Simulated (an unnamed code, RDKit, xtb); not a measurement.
**C3H11BOSi: ranking a sample of isomers**

A sample of isomers of C3H11BOSi is drawn. Aim: find which of them has the lowest free energy at 298.15 K, then its properties. The sample is small against all isomers, and the most stable one of this formula need not be in it.

The funnel: GFN2-xTB relaxations, single points with a density functional, relaxations at PBE-D3(BJ)/def2-SVP, harmonic vibrations (at GFN2-xTB), and a last energy at a higher level. All values are calculated.

### 1 Candidates

Isomers were taken from a list of plausible structures; this is a sample, not all of them. That gives 5 candidates.

```
label                  SMILES     spin
 c649           CCB(C)O[SiH3]  singlet
 c753  C[B@@H-]1[SiH2]C[O+]1C  singlet
 c885             BO[SiH2]CCC  singlet
 c900           B[Si@H](C)COC  singlet
 c994             CCBOC[SiH3]  singlet
```

Candidates are built by distance geometry, with a force field where one applies, in up to four conformers (letters a to d).

### 2 Search with GFN2-xTB

All 18 starts are relaxed the same way. One of them, c900d (taken from a list of plausible isomers, embedded by distance geometry and UFF), in full:

Contents of start.xyz:

```xyz
17
c900d
C      1.292699     0.913211    -1.073958
C     -0.179284    -1.383789     0.400856
C      1.799486    -1.770317     1.519220
B     -0.025959    -1.299273    -2.741563
O      0.955474    -2.142854     0.431647
Si    -0.148594    -0.295983    -1.132063
H      0.939105    -2.049404    -2.851116
H     -0.881097    -1.323803    -3.577439
H     -1.412009     0.562359    -1.194153
H      1.301077     1.538240    -1.945871
H      1.263860     1.536000    -0.113020
H      2.249414     0.267062    -1.010593
H     -0.367514    -0.692819     1.274803
H     -1.075707    -1.999385     0.297837
H      2.059934    -0.682647     1.393222
H      2.681109    -2.370131     1.450054
H      1.333604    -1.927520     2.457447
```

Launch:

```sh
$ xtb start.xyz --gfn 2 --opt
```

The log of the run, cut to the lines that bear on the results:

```text
* xtb version 6.7.1
[...]
          :  # basis functions                  41          :
[...]
          :  # electrons                        36          :
[...]
          :  Hamiltonian                  GFN2-xTB          :
[...]
          :  net charge                          0          :
          :  unpaired electrons                  0          :
[...]
   *** convergence criteria satisfied after 14 iterations ***
[...]
   *** GEOMETRY OPTIMIZATION CONVERGED AFTER 103 ITERATIONS ***
[...]
   *** convergence criteria satisfied after 3 iterations ***
[...]
         ::                     SUMMARY                     ::
         :::::::::::::::::::::::::::::::::::::::::::::::::::::
         :: total energy             -19.010632732849 Eh    ::
         :: gradient norm              0.000167326844 Eh/a0 ::
         :: HOMO-LUMO gap              2.883681140516 eV    ::
         ::.................................................::
         :: SCC energy               -19.215994987728 Eh    ::
         :: -> isotropic ES            0.047862658539 Eh    ::
         :: -> anisotropic ES          0.003232891667 Eh    ::
         :: -> anisotropic XC          0.001932743180 Eh    ::
         :: -> dispersion             -0.010635572052 Eh    ::
         :: repulsion energy           0.205362254879 Eh    ::
         :: add. restraining           0.000000000000 Eh    ::
         :: total charge              -0.000000000000 e     ::
         :::::::::::::::::::::::::::::::::::::::::::::::::::::
[...]
        18        2.0000           -0.3650901              -9.9346 (HOMO)
        19                         -0.2591168              -7.0509 (LUMO)
[...]
     #   Z          covCN         q      C6AA      α(0)
     1   6 C        3.648    -0.213    25.110     7.200
     2   6 C        3.598    -0.039    21.882     6.769
     3   6 C        3.655     0.056    19.924     6.408
     4   5 B        2.843     0.138    19.168     7.311
     5   8 O        1.704    -0.311    19.193     5.915
     6  14 Si       3.592     0.403   100.657    19.277
     7   1 H        0.937    -0.099     5.532     3.677
     8   1 H        0.937    -0.103     5.670     3.723
     9   1 H        0.913    -0.093     5.333     3.612
    10   1 H        0.925     0.019     2.754     2.595
    11   1 H        0.925     0.029     2.595     2.519
    12   1 H        0.925     0.028     2.612     2.527
    13   1 H        0.923     0.004     2.984     2.701
    14   1 H        0.925     0.038     2.479     2.462
[...]
     #   Z sym  total        # sym  WBO       # sym  WBO       # sym  WBO
 ---------------------------------------------------------------------------
     1   6 C    3.974 --    10 H    0.996    11 H    0.988    12 H    0.987
                             6 Si   0.902
     2   6 C    3.879 --    14 H    0.983    13 H    0.981     5 O    0.976
                             6 Si   0.804
     3   6 C    3.962 --     5 O    1.047    16 H    0.972    17 H    0.970
                            15 H    0.854
     4   5 B    3.297 --     8 H    0.977     7 H    0.974     6 Si   0.916
                            15 H    0.125
     5   8 O    2.141 --     3 C    1.047     2 C    0.976
     6  14 Si   3.533 --     4 B    0.916     1 C    0.902     9 H    0.889
                             2 C    0.804
     7   1 H    0.990 --     4 B    0.974
     8   1 H    0.989 --     4 B    0.977
[...]
molecular dipole:
                 x           y           z       tot (Debye)
 q only:        0.223      -0.083      -0.326
   full:        0.621      -0.233       0.001       1.687
molecular quadrupole (traceless):
[...]
          | TOTAL ENERGY              -19.010632732849 Eh   |
          | GRADIENT NORM               0.000167326844 Eh/α |
          | HOMO-LUMO GAP               2.883681140516 eV   |
           -------------------------------------------------
[...]
```

### 3 What the search left

18 of the 18 relaxations converged; 4 ended on a minimum already found. 14 distinct structures remain:

```
label  start            SMILES after     spin  energy (kcal/mol)
c649d  drawn           CCB(C)O[SiH3]  singlet                0.0
c649c  drawn           CCB(C)O[SiH3]  singlet                0.1
c649a  drawn           CCB(C)O[SiH3]  singlet                0.1
c885d  drawn             BO[SiH2]CCC  singlet                1.1
c885c  drawn             BO[SiH2]CCC  singlet                1.6
c885b  drawn             BO[SiH2]CCC  singlet                2.0
c994b  drawn             CCBOC[SiH3]  singlet               43.4
c994a  drawn             CCBOC[SiH3]  singlet               43.8
c753a  drawn  C[B@@H-]1[SiH2]C[O+]1C  singlet               87.1
c753b  drawn  C[B@@H-]1[SiH2]C[O+]1C  singlet               87.2
c900d  drawn           B[Si@H](C)COC  singlet               94.0
c900a  drawn           B[Si@H](C)COC  singlet               96.9
c900b  drawn           B[Si@H](C)COC  singlet               97.0
c900c  drawn           B[Si@H](C)COC  singlet               97.2
```

### 4 Second filter: single points

A choice of the minima (the low ones first, few conformers of a pattern, up to a cap) and the lowest that fell apart get a single point at r2SCAN-D4/def2-SVP on the tight-binding geometry, and one at HF/STO-3G for comparison. The lowest singlets are also tried as triplets at the same geometry (label ending in t). Within 30 kcal/mol but not screened, among others: c649a, c885b. The first, c649d:

Contents of input.yaml:

```yaml
crystal:
  periodic: [false, false, false]
  atoms:
    - {symbol: C, position_ang: [-0.918981, 1.314579, 0.563813]}
    - {symbol: C, position_ang: [-1.358459, -0.009089, -0.062444]}
    - {symbol: C, position_ang: [-0.496214, -2.518436, -0.842328]}
    - {symbol: B, position_ang: [-0.163084, -1.027386, -0.382071]}
    - {symbol: O, position_ang: [1.090122, -0.632961, -0.261640]}
    - {symbol: Si, position_ang: [2.636220, -0.251520, -0.090054]}
    - {symbol: H, position_ang: [-1.769390, 1.975524, 0.724051]}
    - {symbol: H, position_ang: [-0.206283, 1.820832, -0.083310]}
    - {symbol: H, position_ang: [-0.435999, 1.137880, 1.522377]}
    - {symbol: H, position_ang: [-1.893913, 0.203168, -0.992544]}
    - {symbol: H, position_ang: [-2.090013, -0.489903, 0.591690]}
    - {symbol: H, position_ang: [0.348586, -2.999648, -1.328684]}
    - {symbol: H, position_ang: [-1.348239, -2.561559, -1.515667]}
    - {symbol: H, position_ang: [-0.754863, -3.123140, 0.025542]}
    - {symbol: H, position_ang: [3.425600, -1.481257, 0.032534]}
    - {symbol: H, position_ang: [2.753438, 0.559723, 1.123625]}
    - {symbol: H, position_ang: [2.983885, 0.494215, -1.299041]}
basis:
  gaussian:
    orbitals: def2-SVP
hamiltonian:
  xc: {name: r2SCAN}
  dispersion: d4
scf:
  lower_state_search: "off"
```

Launch:

```sh
$ dft run input.yaml --threads 2 --pin off --max-ram 5220MiB --events-out events.jsonl --progress --plain --runs-dir runs
```

The log of the run, cut to the lines that bear on the results:

```text
Warning: RAYON_NUM_THREADS=2 ignored (pool sized by the plan → 2); use --threads N
Functional definition: r2SCAN
  name "r2SCAN"
[...]
1605 factors; their error is unknown
[...]
mean field -13882.53314809 eV, -510.1736832733 hartree, gradient 2.5e-6 eV, S^2 0.000000; 0 other end points of the search recorded, 0 dependent functions left out
reference -13882.53316097 eV, -510.1736837468 hartree; 28, 28 occupied and 115, 115 virtual orbitals, 1605 factors
Total energy: -13882.62898778 eV, -510.1772053169 hartree
Checks for a lower state left out: stability, starts, cluster_reference, orbital_swaps, neighbouring_geometries, increment
```

Run time: 3.3 s. Hardware: 2 threads of Intel Xeon Platinum 8259CL at 2.50GHz (Skylake/Cascade Lake), shared host; peak memory 0.19 GiB.

Relative energies in kcal/mol, each column from its lowest structure that stays in one piece:

```csv
label,SMILES,spin,GFN2-xTB,HF/STO-3G,r2SCAN-D4/def2-SVP
c649c,CCB(C)O[SiH3],singlet,0.1,0.0,0.0
c649d,CCB(C)O[SiH3],singlet,0.0,1.5,0.3
c885c,BO[SiH2]CCC,singlet,1.6,8.6,14.9
c885d,BO[SiH2]CCC,singlet,1.1,7.9,15.4
c649ct,CCB(C)O[SiH3],triplet,–,–,125.9
c885ct,BO[SiH2]CCC,triplet,–,–,128.1
```

Measured from c649c, GFN2-xTB misplaces c885d by 14 kcal/mol against r2SCAN-D4/def2-SVP, so minima dropped on its energies alone could hide the lowest isomer.

### 5 Third filter: density-functional geometries

3 candidates are relaxed at PBE-D3(BJ)/def2-SVP (chosen among the lowest in one piece, one conformer a pattern, with other spins of them). The first, c649c:

Contents of input.yaml:

```yaml
crystal:
  periodic: [false, false, false]
  atoms:
    - symbol: C
      position_ang: [-0.283008, 1.907037, 0.071905]
    - symbol: C
      position_ang: [-0.125318, 0.771890, 1.082636]
    - symbol: C
      position_ang: [0.885241, -0.823427, -0.973514]
    - symbol: B
      position_ang: [0.615823, -0.551396, 0.570160]
    - symbol: O
      position_ang: [1.004749, -1.455379, 1.460881]
    - symbol: Si
      position_ang: [1.219146, -2.098454, 2.919674]
    - symbol: H
      position_ang: [-0.856116, 1.576898, -0.790561]
    - symbol: H
      position_ang: [0.689479, 2.246209, -0.276600]
    - symbol: H
      position_ang: [-0.798464, 2.755375, 0.518563]
    - symbol: H
      position_ang: [-1.119984, 0.480055, 1.435831]
    - symbol: H
      position_ang: [0.395032, 1.153049, 1.966015]
    - symbol: H
      position_ang: [1.551261, -0.069736, -1.388402]
    - symbol: H
      position_ang: [-0.036087, -0.768995, -1.549279]
    - symbol: H
      position_ang: [1.334071, -1.797116, -1.150139]
    - symbol: H
      position_ang: [0.464897, -1.389336, 3.959360]
    - symbol: H
      position_ang: [2.657631, -1.999050, 3.163403]
    - symbol: H
      position_ang: [0.742520, -3.473675, 2.783445]
basis:
  gaussian:
    orbitals: def2-SVP
scf:
  lower_state_search: off
hamiltonian:
  xc: {name: PBE}
  dispersion: d3bj
relax:
  f_tol: 0.006
```

Launch:

```sh
$ dft run input.yaml --threads 2 --pin off --max-ram 5220MiB --events-out events.jsonl --progress --plain --runs-dir runs
```

The log of the run, cut to the lines that bear on the results:

```text
Warning: RAYON_NUM_THREADS=2 ignored (pool sized by the plan → 2); use --threads N
[...]
Functional definition: PBE
  name "PBE"
[...]
1605 factors; their error is unknown
[...]
mean field -13874.37103043 eV, -509.8737309819 hartree, gradient 8.5e-6 eV, S^2 0.000000; 0 other end points of the search recorded, 0 dependent functions left out
[...]
reference -13874.37107334 eV, -509.8737325587 hartree; 28, 28 occupied and 115, 115 virtual orbitals, 1605 factors
relax step   1: F+E_penalty+E_count = -13874.72322789 eV  Δ(F+E_penalty+E_count) = +0.000e0 eV  max|allowed force component| = 1.370e0 eV/Å  Δτ_max = 0.0000 Å  (19 SCF iters, accepted)
[...]
relax step   7: F+E_penalty+E_count = -13875.02448481 eV  Δ(F+E_penalty+E_count) = -5.843e-3 eV  max|allowed force component| = 1.524e-1 eV/Å  Δτ_max = 0.0585 Å  (20 SCF iters, accepted)
[...]
Atom 8 at    -0.512964     2.747129     0.801277 Å, force    -0.000064    -0.000208    -0.000030 eV/Å
Atom 9 at    -0.694811     0.409618     1.776956 Å, force     0.000565     0.000739    -0.000178 eV/Å
Atom 10 at     0.964346     0.973769     1.860418 Å, force    -0.000217    -0.000090    -0.000347 eV/Å
Atom 11 at     1.488306    -0.053013    -1.545348 Å, force    -0.000803    -0.000466     0.000191 eV/Å
Atom 12 at    -0.177761    -0.625040    -1.628486 Å, force     0.000433     0.000165    -0.000323 eV/Å
Atom 13 at     1.157882    -1.823860    -1.449482 Å, force    -0.000105     0.000238     0.000495 eV/Å
Atom 14 at    -0.394777    -1.808412     3.441193 Å, force     0.005090    -0.001325    -0.002698 eV/Å
Atom 15 at     1.930374    -1.028802     3.557834 Å, force    -0.002587    -0.001735    -0.001928 eV/Å
Atom 16 at     1.450693    -3.397462     3.124805 Å, force    -0.002314     0.004209    -0.001312 eV/Å
Dipole moment:    -0.040557     0.101780     0.109910 e Å
Checks for a lower state left out: stability, starts, cluster_reference, orbital_swaps, neighbouring_geometries, increment
```

Wall time 99 s (2 threads of Intel Xeon Platinum 8259CL at 2.50GHz (Skylake/Cascade Lake), shared host); peak memory 0.2 GiB.

Energy change by step (eV): 0.0000, -0.2208, -0.2572, -0.2765, -0.2856, -0.2954, -0.3013, -0.3015, -0.3049, -0.3061, -0.3073, -0.3083, -0.3103, -0.3121, -0.3152, -0.3146, -0.3178, -0.3198, -0.3202, -0.3224, -0.3243, -0.3254, -0.3257, -0.3261, -0.3264, -0.3265, -0.3265.

After the run. Bond lengths: C1–C2 1.532 Å, C2–B4 1.592 Å, C3–B4 1.577 Å, B4–O5 1.381 Å, O5–Si6 1.691 Å, C1–H7 1.110 Å, C1–H8 1.110 Å, C1–H9 1.109 Å, C2–H10 1.117 Å, C2–H11 1.117 Å, C3–H12 1.112 Å, C3–H13 1.112 Å, C3–H14 1.107 Å, Si6–H15 1.505 Å, Si6–H16 1.505 Å, Si6–H17 1.499 Å. Some angles: C1–C2–B4 117.6°, C2–B4–C3 123.2°, C2–B4–O5 119.3°, C3–B4–O5 117.5°, B4–O5–Si6 132.0°, C1–C2–H10 110.1°, C1–C2–H11 110.1°, B4–C2–H10 107.2°, B4–C2–H11 107.2°, C2–C1–H7 111.5°.

### 6 The relaxed candidates

```
 label     spin  r2SCAN-D4/def2-SVP (kcal/mol)  PBE-D3(BJ)/def2-SVP, relaxed (kcal/mol)     time
 c649c  singlet                            0.0                                      0.0     99 s
 c885c  singlet                           14.9                                     13.7     84 s
c649ct  triplet                          125.9                                     96.6  4.1 min
```

c649c: Bond lengths: C1–C2 1.532 Å, C2–B4 1.592 Å, C3–B4 1.577 Å, B4–O5 1.381 Å, O5–Si6 1.691 Å, C1–H7 1.110 Å, C1–H8 1.110 Å, C1–H9 1.109 Å, C2–H10 1.117 Å, C2–H11 1.117 Å, C3–H12 1.112 Å, C3–H13 1.112 Å, C3–H14 1.107 Å, Si6–H15 1.505 Å, Si6–H16 1.505 Å, Si6–H17 1.499 Å. Some angles: C1–C2–B4 117.6°, C2–B4–C3 123.2°, C2–B4–O5 119.3°, C3–B4–O5 117.5°, B4–O5–Si6 132.0°, C1–C2–H10 110.1°, C1–C2–H11 110.1°, B4–C2–H10 107.2°, B4–C2–H11 107.2°, C2–C1–H7 111.5°.

c885c: Bond lengths: C1–C2 1.540 Å, C2–C3 1.530 Å, B4–O5 1.354 Å, C1–Si6 1.885 Å, O5–Si6 1.711 Å, B4–H7 1.221 Å, B4–H8 1.226 Å, Si6–H9 1.501 Å, Si6–H10 1.506 Å, C1–H11 1.115 Å, C1–H12 1.112 Å, C2–H13 1.112 Å, C2–H14 1.111 Å, C3–H15 1.108 Å, C3–H16 1.110 Å, C3–H17 1.110 Å. Some angles: C1–C2–C3 114.2°, C2–C1–Si6 116.3°, B4–O5–Si6 132.0°, C1–Si6–O5 107.8°, C1–C2–H13 108.8°, C1–C2–H14 109.0°, C3–C2–H13 109.4°, C3–C2–H14 109.4°, C2–C1–H11 110.6°, C2–C1–H12 110.3°.

c649ct: Bond lengths: C1–C2 1.502 Å, C2–B4 1.789 Å, C3–B4 1.639 Å, B4–O5 1.404 Å, O5–Si6 1.705 Å, C1–H7 1.108 Å, C1–H8 1.109 Å, C1–H9 1.115 Å, C2–H10 1.110 Å, C2–H11 1.110 Å, C3–H12 1.104 Å, C3–H13 1.113 Å, C3–H14 1.111 Å, Si6–H15 1.504 Å, Si6–H16 1.501 Å, Si6–H17 1.505 Å. Some angles: C1–C2–B4 114.5°, C2–B4–C3 100.9°, C2–B4–O5 108.1°, C3–B4–O5 117.8°, B4–O5–Si6 113.0°, C1–C2–H10 115.0°, C1–C2–H11 113.9°, B4–C2–H10 105.7°, B4–C2–H11 94.8°, C2–C1–H7 112.7°.

### 7 Are they minima? Harmonic frequencies

The lowest few in one piece go on as finalists. In this search the thermal terms come from GFN2-xTB at its own nearest minimum. The first, c649c:

Contents of start.xyz:

```xyz
17
c649c
C     -0.182041     1.859148     0.224723
C      0.175214     0.674804     1.128776
C      0.799519    -0.824529    -1.136423
B      0.666446    -0.666856     0.427292
O      0.996556    -1.756281     1.208661
Si     0.990860    -1.991439     2.883417
H     -1.000592     1.601199    -0.478455
H      0.683622     2.173976    -0.393780
H     -0.512964     2.747129     0.801277
H     -0.694811     0.409618     1.776956
H      0.964346     0.973769     1.860418
H      1.488306    -0.053013    -1.545348
H     -0.177761    -0.625040    -1.628486
H      1.157882    -1.823860    -1.449482
H     -0.394777    -1.808412     3.441193
H      1.930374    -1.028802     3.557834
H      1.450693    -3.397462     3.124805
```

Launch:

```sh
$ xtb start.xyz --gfn 2 --ohess tight
```

The log of the run, cut to the lines that bear on the results:

```text
* xtb version 6.7.1
[...]
          :  # basis functions                  41          :
[...]
          :  # electrons                        36          :
[...]
          :  Hamiltonian                  GFN2-xTB          :
[...]
          :  net charge                          0          :
          :  unpaired electrons                  0          :
[...]
   *** convergence criteria satisfied after 12 iterations ***
[...]
   *** GEOMETRY OPTIMIZATION CONVERGED AFTER 15 ITERATIONS ***
[...]
   *** convergence criteria satisfied after 3 iterations ***
[...]
         ::                     SUMMARY                     ::
         :::::::::::::::::::::::::::::::::::::::::::::::::::::
         :: total energy             -19.159895275445 Eh    ::
         :: gradient norm              0.000205425565 Eh/a0 ::
         :: HOMO-LUMO gap              4.722649711080 eV    ::
         ::.................................................::
         :: SCC energy               -19.391270308839 Eh    ::
         :: -> isotropic ES            0.054926775535 Eh    ::
         :: -> anisotropic ES          0.006702285286 Eh    ::
         :: -> anisotropic XC          0.006003448911 Eh    ::
         :: -> dispersion             -0.009714964581 Eh    ::
         :: repulsion energy           0.231375033393 Eh    ::
         :: add. restraining           0.000000000000 Eh    ::
         :: total charge              -0.000000000000 e     ::
         :::::::::::::::::::::::::::::::::::::::::::::::::::::
[...]
        18        2.0000           -0.3783503             -10.2954 (HOMO)
        19                         -0.2047964              -5.5728 (LUMO)
[...]
molecular dipole:
                 x           y           z       tot (Debye)
 q only:        0.004      -0.042       0.201
   full:       -0.022       0.051       0.084       0.255
molecular quadrupole (traceless):
[...]
          | TOTAL ENERGY              -19.159895275454 Eh   |
          | TOTAL ENTHALPY            -19.016297563584 Eh   |
          | TOTAL FREE ENERGY         -19.061263704958 Eh   |
          | GRADIENT NORM               0.000205301387 Eh/α |
[...]
```

### 8 Thermal terms of the finalists

As xtb prints them, at 298.15 K, with its own treatment of low modes:

```
 label         SMILES     spin  lowest mode (cm⁻¹)  zero-point (kcal/mol)  G − E (kcal/mol)
 c649c  CCB(C)O[SiH3]  singlet                 52i                   83.6              61.9
 c885c    BO[SiH2]CCC  singlet                  38                   84.2              62.8
c649ct  CCB(C)O[SiH3]  triplet                  23                   81.5              59.4
```

c649c keeps an imaginary mode, so the thermal terms were not taken at a true minimum.

(Continued in part 2 of 2.)
